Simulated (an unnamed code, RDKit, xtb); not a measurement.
# C6H10N+: which of the isomers drawn lies lowest?, part 2 of 2

A sample of isomers of C6H10N+ (charge +1) is drawn. Aim: find which of them has the lowest free energy at 298.15 K, then its properties. The sample is small against all isomers, and the most stable one of this formula need not be in it.

xtb, the unnamed code and PySCF; isolated molecules. The steps go on from the part before.

## (10) c118a at MP2/def2-TZVPP

Contents of input.yaml:

```yaml
crystal:
  periodic: [false, false, false]
  atoms:
    - {symbol: C, position_ang: [1.360641, 0.230302, 2.214633]}
    - {symbol: C, position_ang: [0.935410, 0.646767, 1.005861]}
    - {symbol: C, position_ang: [-0.225041, 0.103771, 0.342229]}
    - {symbol: C, position_ang: [-1.527480, 0.345055, -1.736807]}
    - {symbol: C, position_ang: [0.562555, 1.703131, -1.138108]}
    - {symbol: C, position_ang: [1.509485, 1.713271, 0.082315]}
    - {symbol: "N", position_ang: [-0.443338, 0.657781, -0.811901]}
    - {symbol: H, position_ang: [0.833798, -0.556576, 2.761324]}
    - {symbol: H, position_ang: [2.244909, 0.663056, 2.690278]}
    - {symbol: H, position_ang: [-0.879871, -0.685038, 0.724517]}
    - {symbol: H, position_ang: [-2.130917, 1.249304, -1.909878]}
    - {symbol: H, position_ang: [-2.160244, -0.448173, -1.319870]}
    - {symbol: H, position_ang: [-1.103009, 0.015357, -2.697469]}
    - {symbol: H, position_ang: [1.054450, 1.426379, -2.083614]}
    - {symbol: H, position_ang: [0.032144, 2.654326, -1.300692]}
    - {symbol: H, position_ang: [2.543975, 1.475234, -0.206401]}
    - {symbol: H, position_ang: [1.526614, 2.697850, 0.572725]}
basis:
  gaussian:
    orbitals: def2-TZVPP
correlation:
  method: mp2
  frozen_orbitals: {C: 1, H: 0, "N": 1}
total_charge: 1
```

Launch:

```
$ dft run input.yaml --threads 4 --pin off --max-ram 7830MiB --events-out events.jsonl --progress --plain --runs-dir runs
```

Log:

```text
Warning: RAYON_NUM_THREADS=4 ignored (pool sized by the plan → 4); use --threads N
Functional definition: HF
  name "HF"
  exchange = exact_x
  correlation = 0
2120 factors; integrals over basis functions are off by at most 9.7e-4 eV
mean field evaluation 1: about -7812.7422 eV, gradient 4.7e1 eV
mean field evaluation 2: about -7813.1317 eV, gradient 4.7e1 eV
mean field evaluation 4: about -7819.1089 eV, gradient 6.8e0 eV
mean field evaluation 8: about -7819.2359 eV, gradient 4.8e-1 eV
mean field -7819.23683043 eV, -287.3516534494 hartree, gradient 2.2e-6 eV, S^2 0.000000; 0 other end points of the search recorded, 0 dependent functions left out; unrestricted orbitals would lower it
mean field evaluation 16: about -7819.1761 eV, gradient 4.2e0 eV
7 core orbitals not correlated: weight in the atoms' cores, before any rotation towards them, 1.000 or more for the frozen orbitals, at most 0.000 for the correlated occupied ones
reference -7819.23683043 eV, -287.3516534494 hartree; 19, 19 occupied and 331, 331 virtual orbitals, 2120 factors
second order -31.81216409 eV of doubles, -0.00000000 eV of singles
Total energy: -7851.04899452 eV, -288.5207289166 hartree
```

It took 16 s on 4 threads of Arm Neoverse V1, shared host; peak memory 1.3 GiB.

## (11) c397a at CCSD(T)/def2-SVP

Contents of input.yaml:

```yaml
crystal:
  periodic: [false, false, false]
  atoms:
    - {symbol: C, position_ang: [-0.018608, 0.012648, -2.732698]}
    - {symbol: C, position_ang: [-0.776997, -0.825548, -2.014955]}
    - {symbol: C, position_ang: [-1.180590, -2.207098, -2.455266]}
    - {symbol: C, position_ang: [-1.330763, -0.351098, -0.682242]}
    - {symbol: C, position_ang: [-0.259479, -1.666465, 1.289061]}
    - {symbol: C, position_ang: [0.357358, -2.401391, 2.371417]}
    - {symbol: "N", position_ang: [-0.751787, -1.078489, 0.432056]}
    - {symbol: H, position_ang: [0.360393, -0.275891, -3.716711]}
    - {symbol: H, position_ang: [0.237309, 1.016072, -2.380843]}
    - {symbol: H, position_ang: [-0.860521, -2.981561, -1.736209]}
    - {symbol: H, position_ang: [-0.737418, -2.455949, -3.428748]}
    - {symbol: H, position_ang: [-2.277254, -2.289093, -2.548446]}
    - {symbol: H, position_ang: [-2.419891, -0.508896, -0.602571]}
    - {symbol: H, position_ang: [-1.117183, 0.711437, -0.494048]}
    - {symbol: H, position_ang: [1.329867, -2.798760, 2.037770]}
    - {symbol: H, position_ang: [0.511199, -1.727160, 3.229891]}
    - {symbol: H, position_ang: [-0.298791, -3.234550, 2.671642]}
basis:
  gaussian:
    orbitals: def2-SVP
total_charge: 1
correlation:
  method: ccsd_t
  frozen_orbitals: {C: 1, H: 0, "N": 1}
```

Launch:

```
$ dft run input.yaml --threads 4 --pin off --max-ram 7830MiB --events-out events.jsonl --progress --plain --runs-dir runs
```

Log (excerpt; [...] marks lines left out):

```text
Warning: RAYON_NUM_THREADS=4 ignored (pool sized by the plan → 4); use --threads N
[... 2 set-up lines as earlier in the session ...]
[...]
1542 factors; integrals over basis functions are off by at most 1.3e-3 eV
[...]
mean field -7809.72888308 eV, -287.0022428287 hartree, gradient 1.3e-6 eV, S^2 0.000000; 0 other end points of the search recorded, 0 dependent functions left out
7 core orbitals not correlated: weight in the atoms' cores, before any rotation towards them, 1.000 or more for the frozen orbitals, at most 0.000 for the correlated occupied ones
reference -7809.72888308 eV, -287.0022428287 hartree; 19, 19 occupied and 122, 122 virtual orbitals, 1542 factors
second order -26.23772056 eV of doubles, -0.00000000 eV of singles
cycle   1  -27.06291551 eV  change   -8.3e-1 eV  update   1.2e-1
[...]
cycle   9  -28.05259267 eV  change   -2.6e-5 eV  update   2.2e-5
perturbative correction -1.02979529 eV, -0.0378442791 hartree
Total energy: -7838.81127104 eV, -288.0710008736 hartree
```

Wall time 36 s (4 threads of Arm Neoverse V1, shared host); peak memory 1.4 GiB.

For c118a the log finds that unrestricted Hartree-Fock orbitals lie lower, a sign to watch the closed-shell reference there.

## (12) Putting it together

Energies in kcal/mol from c118a; G adds the thermal terms to the CCSD(T)/def2-SVP + MP2/def2-TZVPP - MP2/def2-SVP energy. The columns left of the relaxed level are at the tight-binding geometries.

| label | SMILES | spin | GFN2-xTB | HF/STO-3G | r2SCAN-D4/def2-SVP | B3LYP/def2-SVP | HF/def2-SVP | MP2/def2-SVP | CCSD(T)/def2-SVP + MP2/def2-TZVPP - MP2/def2-SVP | G | share at equilibrium | T1 |
| --- | --- | --- | --- | --- | --- | --- | --- | --- | --- | --- | --- | --- |
| c118a | C=C1C=[N+](C)CC1 | singlet | 0.0 | 0.0 | 0.0 | 0.0 | 0.0 | 0.0 | 0.0 | 0.0 | 100.0 % | 0.014 |
| c397a | C=C(C)C[N+]#CC | singlet | 30.8 | 49.3 | 29.2 | 23.9 | 22.2 | 21.2 | 23.1 | 18.2 | < 0.1 % | 0.011 |
| c564a | CC#[N+]CC1CC1 | singlet | 28.9 | 44.9 | 31.7 | 29.7 | 28.3 | 24.5 | 29.8 | 26.8 | < 0.1 % | 0.010 |

Lowest found: c118a, `C=C1C=[N+](C)CC1`, a singlet. Some bond lengths: C1–C2 1.347 Å, C2–C3 1.443 Å, C2–C6 1.523 Å, C5–C6 1.545 Å, C3–N7 1.299 Å, C4–N7 1.459 Å, C5–N7 1.487 Å, C1–H8 1.093 Å, C1–H9 1.093 Å, C3–H10 1.094 Å, C4–H11 1.101 Å, C4–H12 1.097 Å, C4–H13 1.101 Å, C5–H14 1.101 Å, C5–H15 1.101 Å, C6–H16 1.100 Å. Some angles: C1–C2–C3 123.4°, C1–C2–C6 129.9°, C3–C2–C6 106.7°, C2–C3–N7 112.5°, C2–C6–C5 104.1°, C6–C5–N7 104.2°, C3–N7–C4 126.6°, C3–N7–C5 112.4°, C4–N7–C5 121.0°, C2–C1–H8 121.3°.

```xyz
17

C     1.3606    0.2303    2.2146
C     0.9354    0.6468    1.0059
C    -0.2250    0.1038    0.3422
C    -1.5275    0.3451   -1.7368
C     0.5626    1.7031   -1.1381
C     1.5095    1.7133    0.0823
N    -0.4433    0.6578   -0.8119
H     0.8338   -0.5566    2.7613
H     2.2449    0.6631    2.6903
H    -0.8799   -0.6850    0.7245
H    -2.1309    1.2493   -1.9099
H    -2.1602   -0.4482   -1.3199
H    -1.1030    0.0154   -2.6975
H     1.0545    1.4264   -2.0836
H     0.0321    2.6543   -1.3007
H     2.5440    1.4752   -0.2064
H     1.5266    2.6978    0.5727
```

## (13) Summary of results

The summary covers parts 1 to 2.

| quantity | value |
| --- | --- |
| lowest structure found | C=C1C=[N+](C)CC1, singlet |
| next finalist | C=C(C)C[N+]#CC, singlet, 18.2 kcal/mol higher in G |
| share at equilibrium, among the finalists | 100.0 % |
| funnel | 28 starts, 27 minima at GFN2-xTB, 7 screening runs, 3 relaxed, 3 ranked |

What this shows: The lowest structure found is `C=C1C=[N+](C)CC1`. Among the finalists first place is clear (18.2 kcal/mol); structures outside the list aren't covered. GFN2-xTB, HF/STO-3G, r2SCAN-D4/def2-SVP, B3LYP/def2-SVP, HF/def2-SVP and MP2/def2-SVP already put its bonding pattern lowest among the structures in one piece. The search is not exhaustive (a finite list of starts, one conformer a finalist), so a lower isomer can't be ruled out. Only 14 drawn patterns were tried, so whole families of isomers are missing, and the result ranks this sample alone.
